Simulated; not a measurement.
# RbH3O2: one candidate structure, part 2 of 2

Aim: relax RbH3O2 from this start, CsAu3S2 type (P-3m1, No. 164), and see where it ends.

DFT PBE, scalar-relativistic, plane waves, PAW.

### 4 Full relaxation

input.yaml

```yaml
crystal:
  lattice:
    - [4.0832438722, 0.0, 0.0]
    - [-2.0416219361, 3.5361929232, 0.0]
    - [0.0, 0.0, 4.4710579787]
  atoms:
    - { symbol: Rb, position: [0.0, 0.0, 0.5] }
    - { symbol: H, position: [0.5, 0.0, 0.0] }
    - { symbol: H, position: [0.0, 0.5, 0.0] }
    - { symbol: H, position: [0.5, 0.5, 0.0] }
    - { symbol: O, position: [0.6666666667, 0.3333333333, 0.0797753964] }
    - { symbol: O, position: [0.3333333333, 0.6666666667, 0.9202246036] }
basis:
  ecutwfc: 420
kpoints:
  mp_grid: { grid: [6, 6, 6] }
hamiltonian:
  xc: pbe
scf:
  occupations: { method: gaussian, width: 0.02 }
output:
  forces: true
  stress: true
  eigenvalues: true
relax:
  adjacent_minimum: "off"
  f_tol: 0.01
  max_steps: 80
  cell: { stress_tol: 0.05 }
```

Command:

```sh
> dft run input.yaml --threads 1 --pin off --max-ram 2560MiB --backend cpu --events-out ev --progress --plain --runs-dir out
```

Output, shortened:

```text
Warning: RAYON_NUM_THREADS=1 ignored (pool sized by the plan → 1); use --threads N
[...]
Pseudopotentials: kind: paw
Pseudopotential: Rb, paw, valence charge 9, recommended cutoff 420 eV (normal), Rb.paw
Pseudopotential: H, paw, valence charge 1, recommended cutoff 420 eV (normal), H.paw
Pseudopotential: O, paw, valence charge 6, recommended cutoff 420 eV (normal), O.paw
Functional definition: PBE
[...]
Crystal: 6 atoms, lattice volume = 64.558 Å³
Basis set: ecut = 420 eV, 1263 PW (Γ), exchange–correlation on 60×60×60 points (8 copies of the dense FFT grid, shifted against one another)
Bands: 18, of which v1, the nominal top of the filled ones, is band 12 counted from 1 (11 counted from 0)
Symmetry: 12 space group operations
Space group: P-3m1 (ITA 164), of the structure as read, at distance tolerance 4.0e-5 Å
k-points: 34 of 216
[...]
--- Relaxed structure (2 steps of the walk, 2 accepted, 1 SCFs on fresh bases) ---
  F+E_penalty+E_count = -4451.70925086 eV   max|allowed force component| = 8.422e-3 eV/Å   (the final SCF, on the basis selected at the relaxed cell)
  cell:  # Å, volume = 64.7488 Å³
    - [4.083102825480233, -2.0910159124970835e-33, 4.513807446192905e-19]
    - [-2.0415514127401164, 3.536070773129901, -2.2569037230964483e-19]
    - [4.942515173766439e-19, 1.4310089097869984e-33, 4.484567887323395]
  atoms:
    - { symbol: Rb, position: [0.0, -2.9500993748661277e-35, 0.5] }
    - { symbol: H, position: [0.5, 4.538614422871048e-36, 6.018531076210112e-36] }
    - { symbol: H, position: [3.0459314763618815e-39, 0.5, 9.027796614315168e-36] }
    - { symbol: H, position: [0.5, 0.5, -3.009265538105056e-36] }
    - { symbol: O, position: [0.6666666666666667, 0.3333333333333333, 0.07958496192256291] }
    - { symbol: O, position: [0.3333333333333333, 0.6666666666666667, 0.9204150380774373] }
```

Wall time 8.4 s (1 thread of Arm Neoverse V1, shared host); peak memory 0.31 GiB.

Step by step:

| step | energy from step 1 (eV/cell) | largest force component (eV/Å) | pressure (GPa) | volume (Å³) |
| --- | --- | --- | --- | --- |
| 1 | 0.0000 | 0.0008 | 0.07 | 64.56 |
| 2 | 0.0005 | 0.0085 | -0.01 | 64.75 |
| 3 | 0.0000 | 0.0084 | 0.00 | 64.75 |

Step 1 is the start. Step 3 repeats the geometry before it on a plane-wave basis chosen anew for that cell, so its energy need not be comparable with the rows above.

|  | before | after | change |
| --- | --- | --- | --- |
| a (Å) | 4.083 | 4.083 | 0.0 % |
| b (Å) | 4.083 | 4.083 | 0.0 % |
| c (Å) | 4.471 | 4.485 | +0.3 % |
| volume (Å³/atom) | 10.76 | 10.79 | +0.3 % |
| shortest distance (Å) | 1.232 | 1.232 | 0.0 % |
| space group (0.01 Å) | P-3m1 | P-3m1 | same |

Forces and stress were held to the start's 12 operations: a distortion of lower symmetry was not tested.

### 5 Changed: symmetry.detect false, mixing.algorithm anderson, mixing.beta 0.9

input.yaml

```yaml
crystal:
  lattice:
    - [4.0831028255, 0.0, 0.0]
    - [-2.0415514127, 3.5360707731, 0.0]
    - [0.0, 0.0, 4.4845678873]
  atoms:
    - { symbol: Rb, position: [0.0, 0.0, 0.5] }
    - { symbol: H, position: [0.5, 0.0, 0.0] }
    - { symbol: H, position: [0.0, 0.5, 0.0] }
    - { symbol: H, position: [0.5, 0.5, 0.0] }
    - { symbol: O, position: [0.6666666667, 0.3333333333, 0.0795849619] }
    - { symbol: O, position: [0.3333333333, 0.6666666667, 0.9204150381] }
  symmetry: { detect: false }
basis:
  ecutwfc: 420
kpoints:
  mp_grid: { grid: [6, 6, 6] }
hamiltonian:
  xc: pbe
scf:
  occupations: { method: gaussian, width: 0.02 }
  mixing: { algorithm: anderson, beta: 0.9 }
output:
  forces: true
  eigenvalues: true
  stress: true
```

Command:

```sh
> dft run input.yaml --threads 1 --pin off --max-ram 2560MiB --backend cpu --events-out ev --progress --plain --runs-dir out
```

Output, shortened:

```text
Warning: RAYON_NUM_THREADS=1 ignored (pool sized by the plan → 1); use --threads N
[...]
[... 5 set-up lines as earlier in the session ...]
[...]
Crystal: 6 atoms, lattice volume = 64.749 Å³
Basis set: ecut = 420 eV, 1263 PW (Γ), exchange–correlation on 60×60×60 points (8 copies of the dense FFT grid, shifted against one another)
Bands: 18, of which v1, the nominal top of the filled ones, is band 12 counted from 1 (11 counted from 0)
Symmetry: 1 space group operations
k-points: 112 of 216 (time reversal used)
[...]
Free energy (F): -4451.709251 eV
[...]
E sigma→0 (E₀):  -4451.709251 eV
Fermi energy:    5.380872 eV
[...]
--- Forces (eV/Å), atoms counted from 1 ---
  atom   1  Rb    -0.00000005     0.00000002    -0.00000967
  atom   2  H      0.00000001    -0.00001294    -0.00000135
  atom   3  H      0.00001122     0.00000645    -0.00000136
  atom   4  H     -0.00001113     0.00000641    -0.00000134
  atom   5  O      0.00000114    -0.00000050     0.00843176
  atom   6  O     -0.00000133     0.00000062    -0.00843554
[...]
--- Stress (GPa, compression-positive) ---
       -0.016136       0.000003      -0.000000
        0.000003      -0.016133      -0.000000
       -0.000000      -0.000000       0.029353
  P = ⅓ Tr σ = -0.0010 GPa (-0.010 kbar)
--- Band table (eV; the first three rows and the last of 112) ---
  k-point 0: bands = ["-21.9033", "-15.2502", "-12.0977", "-5.9813", "-5.7894", "-5.7894", "-2.9758", "-2.9758", "1.8383", "2.2053", "2.5145", "2.5145", "7.4320", "9.6165", "12.0602", "12.0602", "13.3960"]
[...]
```

It took 15 s on 1 thread of Arm Neoverse V1, shared host; peak memory 0.4 GiB.

```
    run     ending  energy change  pressure (GPa)  gap (eV)  force (eV/Å)  cycles   time
 step 4  converged              0             0.0      4.10          0.01       -  8.4 s
variant  converged   0.0 meV/atom             0.0      4.10          0.01       6   15 s
```

With the changed use of symmetry and mixing the energy agrees within 0.5 meV/atom.

### 6 Results

The summary covers parts 1 to 2. Changes of volume or cell count from the first structure of part 1.

Formation energies count from the elements, computed with the same settings in runs not shown here.

| quantity | value |
| --- | --- |
| cell | a = 4.083 Å, b = 4.083 Å, c = 4.485 Å, α = 90.00°, β = 90.00°, γ = 120.00° |
| space group | P-3m1 (No. 164) |
| volume | 10.79 Å³/atom |
| gap on the mesh | 4.10 eV |
| formation energy from the elements | -1.134 eV/atom |

In words: The space group stayed P-3m1, and from the first guess the volume went from 12.31 to 10.79 Å³/atom. With -1.13 eV/atom it lies under the elements, which doesn't yet make it stable against other compounds of them.

The gaps are Kohn-Sham values of a semilocal functional, not quasiparticle or optical gaps. Such gaps usually fall short of the measured ones.
